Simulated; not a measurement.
# TiAu: the cost of one run

Computed with an electronic-structure code (DFT PBE, scalar-relativistic, plane waves, PAW, unless a step's input says otherwise).

**1. Starting point**

The structure is orthorhombic, space group Pmma (No. 51). Conventional cell: a = 4.635 Å, b = 2.965 Å, c = 4.954 Å, α = 90.00°, β = 90.00°, γ = 90.00°. Around Ti (site symmetry mm2) lie 8 Au at 2.82 to 2.91 Å and 4 Ti at 2.96 to 2.98 Å. Au (site symmetry mm2) has 8 Ti at 2.82 to 2.91 Å and 4 Au at 2.94 to 2.96 Å as nearest neighbours.

Structure file:

```xyz
4
Lattice="4.6347 0.0000 0.0000 0.0000 2.9647 0.0000 0.0000 0.0000 4.9538" Properties=species:S:1:pos:R:3 pbc="T T T"
Ti    1.1587    0.0000    4.0202
Ti    3.4760    0.0000    0.9336
Au    1.1587    1.4823    1.5755
Au    3.4760    1.4823    3.3783
```

An earlier run at PBE left this cell at 17.017 Å³/atom and 0.00 GPa (4×6×4 mesh).

**2. Ferromagnetic, larger cell**

File input.yaml:

```yaml
crystal:
  lattice:
    - [-4.6346903107, 0.0, 0.0]
    - [0.0, 0.0, -4.9537920141]
    - [0.0, -5.9293317677, 0.0]
  atoms:
    - { symbol: Ti, position: [-0.25, -0.8115442143, 0.0], spin: 1.0 }
    - { symbol: Ti, position: [-0.75, -0.1884557857, 0.0], spin: 1.0 }
    - { symbol: Au, position: [-0.25, -0.3180303136, -0.25] }
    - { symbol: Au, position: [-0.75, -0.6819696864, -0.25] }
    - { symbol: Ti, position: [-0.25, -0.8115442143, 0.5], spin: 1.0 }
    - { symbol: Ti, position: [-0.75, -0.1884557857, 0.5], spin: 1.0 }
    - { symbol: Au, position: [-0.25, -0.3180303136, 0.25] }
    - { symbol: Au, position: [-0.75, -0.6819696864, 0.25] }
basis:
  ecutwfc: 300
  ecutrho_ratio: 4
kpoints:
  mp_grid: { grid: [4, 4, 2] }
hamiltonian:
  xc: pbe
scf:
  occupations: { method: gaussian, width: 0.05 }
  lower_state_search: "off"
output:
  forces: true
  stress: true
  eigenvalues: true
  populations: true
magnetization:
  spin_polarized: true
```

Run with:

```bash
$ dft run input.yaml --threads 2 --pin off --max-ram 5120MiB --backend cpu --events-out ev --progress --plain --runs-dir out
```

Q: Estimate wall time and peak memory on 2 threads of Intel Xeon 6975P-C (Granite Rapids), shared host.

About 6.3 s, with a peak of 0.55 GiB.
